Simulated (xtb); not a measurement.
**C2H4SSe (SMILES CC(=S)[SeH]) at 3 levels**

Aim: a comparison of 3 runs (GFN-FF, GFN2-xTB, GFN0-xTB) of C2H4SSe. 

Program for the calculation: xtb 6.7.1.

5 further runs of the same task are left out: 5 set aside as unsound or not needed.

### 1 The structure to begin with

The species is C2H4SSe (8 atoms), meant as a singlet with charge 0. As SMILES, `CC(=S)[SeH]`. The shape was relaxed beforehand at GFN2-xTB. This is one conformer, not always the lowest.

Bond lengths: C1–C2 1.487 Å, C2–S3 1.622 Å, C2–Se4 1.909 Å, C1–H5 1.091 Å, C1–H6 1.090 Å, C1–H7 1.091 Å, Se4–H8 1.444 Å. Angles: C1–C2–S3 123.5°, C1–C2–Se4 114.4°, S3–C2–Se4 122.1°, C2–C1–H5 111.5°, C2–C1–H6 109.9°, C2–C1–H7 109.6°, C2–Se4–H8 95.0°, H5–C1–H6 109.4°, H5–C1–H7 109.1°, H6–C1–H7 107.2°.

### 2 Energy and gradient at GFN-FF (run 1)

Contents of detailed.inp:

```
$chrg 0
$spin 0
$end
```

Contents of geom.xyz:

```xyz
8
start
C      0.02315     1.09144    -0.04514
C      0.24933    -0.36854     0.12760
S      1.59018    -0.99513     0.79151
Se    -1.17550    -1.46807    -0.50904
H     -0.96985     1.29672    -0.44899
H      0.13756     1.60112     0.91156
H      0.77454     1.50113    -0.72149
H     -0.53730    -2.71578    -0.16172
```

Run with:

```bash
xtb geom.xyz --gfnff --grad --input detailed.inp -P 1 > xtb.out
```

The log of the run:

```text
* xtb version 6.7.1
[...]
         ::                     SUMMARY                     ::
         :::::::::::::::::::::::::::::::::::::::::::::::::::::
         :: total energy              -1.026755241589 Eh    ::
         :: gradient norm              0.029537906902 Eh/a0 ::
         ::.................................................::
         :: bond energy               -1.076121484935 Eh    ::
         :: angle energy               0.001433971043 Eh    ::
         :: torsion energy             0.001399217586 Eh    ::
         :: repulsion energy           0.057854950779 Eh    ::
         :: electrostat energy        -0.006800987169 Eh    ::
         :: dispersion energy         -0.004259728727 Eh    ::
         :: HB energy                  0.000000000000 Eh    ::
         :: XB energy                  0.000000000000 Eh    ::
         :: bonded atm energy         -0.000261180166 Eh    ::
         :: external energy            0.000000000000 Eh    ::
         :: add. restraining           0.000000000000 Eh    ::
         :: total charge              -0.000000000000 e     ::
[...]
molecular dipole:
                 x           y           z       tot (Debye)
 q only:       -0.054       0.393      -0.045       1.014
           -------------------------------------------------
          | TOTAL ENERGY               -1.026755241589 Eh   |
          | GRADIENT NORM               0.029537906902 Eh/α |
           -------------------------------------------------
########################################################################
[WARNING] Runtime exception occurred
-1- gfnff_setup: Could not read topology file.
########################################################################
[...]
```

Standard error:

```text
normal termination of xtb
```

Run time: 0.021 s. Hardware: 1 thread of Intel Xeon 6975P-C (Granite Rapids), shared host.

### 3 A single-point energy at GFN2-xTB (run 2)

detailed.inp is that of step 2.

Contents of coord:

```
$coord
      0.043741490607      2.062526460914     -0.085294678361  c
      0.471157855748     -0.696433996791      0.241129053502  c
      3.005000909405     -1.880526937851      1.495744683807  s
     -2.221371169771     -2.774242672875     -0.961938627575  se
     -1.832745212790      2.450449439777     -0.848471912148  h
      0.259941277073      3.025680182387      1.722589297533  h
      1.463676031472      2.836732136364     -1.363412832478  h
     -1.015355515940     -5.132089863367     -0.305602729422  h
$end
```

Run with:

```bash
xtb --json --pop --gfn2 -I detailed.inp -- coord > out.txt
```

The log of the run:

```text
* xtb version 6.7.1
[...]
          :  # basis functions                  32          :
[...]
          :  # electrons                        24          :
[...]
          :  Hamiltonian                  GFN2-xTB          :
[...]
          :  net charge                          0          :
          :  unpaired electrons                  0          :
[...]
   *** convergence criteria satisfied after 12 iterations ***
[...]
         ::                     SUMMARY                     ::
         :::::::::::::::::::::::::::::::::::::::::::::::::::::
         :: total energy             -12.709245673128 Eh    ::
         :: gradient norm              0.000269888329 Eh/a0 ::
         :: HOMO-LUMO gap              1.789299662456 eV    ::
         ::.................................................::
         :: SCC energy               -12.818633921267 Eh    ::
         :: -> isotropic ES            0.007345776644 Eh    ::
         :: -> anisotropic ES          0.000271794911 Eh    ::
         :: -> anisotropic XC          0.006106661462 Eh    ::
         :: -> dispersion             -0.005410318291 Eh    ::
         :: repulsion energy           0.109388248139 Eh    ::
         :: add. restraining           0.000000000000 Eh    ::
         :: total charge              -0.000000000000 e     ::
         :::::::::::::::::::::::::::::::::::::::::::::::::::::
[...]
        12        2.0000           -0.3710177             -10.0959 (HOMO)
        13                         -0.3052621              -8.3066 (LUMO)
[...]
          | TOTAL ENERGY              -12.709245673128 Eh   |
          | GRADIENT NORM               0.000269888329 Eh/α |
          | HOMO-LUMO GAP               1.789299662456 eV   |
           -------------------------------------------------
[...]
```

Standard error:

```text
normal termination of xtb
```

It took 0.029 s on 1 thread of Intel Xeon 6975P-C (Granite Rapids), shared host.

### 4 Energy and forces at GFN0-xTB (run 3)

Contents of .CHRG:

```
0
```

Contents of .UHF:

```
0
```

Contents of input.xyz:

```xyz
8

C      0.02315     1.09144    -0.04514
C      0.24933    -0.36854     0.12760
S      1.59018    -0.99513     0.79151
Se    -1.17550    -1.46807    -0.50904
H     -0.96985     1.29672    -0.44899
H      0.13756     1.60112     0.91156
H      0.77454     1.50113    -0.72149
H     -0.53730    -2.71578    -0.16172
```

Run with:

```bash
xtb input.xyz --grad --gfn 0 > run.log 2> xtb.err
```

The log of the run:

```text
* xtb version 6.7.1
[...]
          :  # basis functions                  36          :
[...]
          :  # electrons                        24          :
[...]
 Zeroth order Hamiltonian       ...        0 min,  0.000 sec ( 11.333%)
[...]
         ::                     SUMMARY                     ::
         :::::::::::::::::::::::::::::::::::::::::::::::::::::
         :: total energy             -12.915866608368 Eh    ::
         :: gradient norm              0.024872337144 Eh/a0 ::
         :: HOMO-LUMO gap              2.395421648318 eV    ::
         ::.................................................::
         :: H0 energy                -13.013986615613 Eh    ::
         :: repulsion energy           0.116306333437 Eh    ::
         :: electrostat energy        -0.016030645251 Eh    ::
         :: -> Gsolv                   0.000000000000 Eh    ::
         ::    -> Gsasa                0.000000000000 Eh    ::
         ::    -> Gshift               0.000000000000 Eh    ::
         :: dispersion energy         -0.002155680941 Eh    ::
         :: short-range corr.          0.000000000000 Eh    ::
         :: add. restraining           0.000000000000 Eh    ::
         :: total charge              -0.000000000000 e     ::
         :::::::::::::::::::::::::::::::::::::::::::::::::::::
[...]
        12        2.0000           -0.3963991             -10.7866 (HOMO)
        13                         -0.3083690              -8.3911 (LUMO)
[...]
          | TOTAL ENERGY              -12.915866608368 Eh   |
          | GRADIENT NORM               0.024872337144 Eh/α |
          | HOMO-LUMO GAP               2.395421648318 eV   |
           -------------------------------------------------
[...]
```

Standard error:

```text
normal termination of xtb
```

Run time: 0.025 s. Hardware: 1 thread of Intel Xeon 6975P-C (Granite Rapids), shared host.

### 5 All runs side by side

```
run     level      task  energy (Eh)  dipole moment (D)  dispersion energy (kJ/mol)  largest force (eV/Å)  wall time
  1    GFN-FF  gradient    -1.026755               1.01                      -11.18                 1.190    0.021 s
  2  GFN2-xTB    energy   -12.709246               2.08                      -14.20                     –    0.029 s
  3  GFN0-xTB  gradient   -12.915867               3.81                       -5.66                 0.686    0.025 s
```

### 6 What came out

| quantity | value |
| --- | --- |
| run 3: total energy | -12.91587 Eh |
| run 3: dipole moment | 3.81 D |
| run 3: HOMO energy | -10.79 eV |
| run 3: LUMO energy | -8.39 eV |
| run 3: HOMO–LUMO gap | 2.40 eV |
| run 3: dispersion energy | -5.66 kJ/mol |
| run 3: largest force on an atom | 0.686 eV/Å |
| run 3: mean polarisability (D4 model) | 71.0 bohr³ |

What this shows: The dipole moment (its size) runs from 1.01 D (GFN-FF) to 3.81 D (GFN0-xTB). Force-field and semi-empirical energies have zeros of their own, so their totals don't compare. All runs together took 0.075 s, the longest 0.029 s.
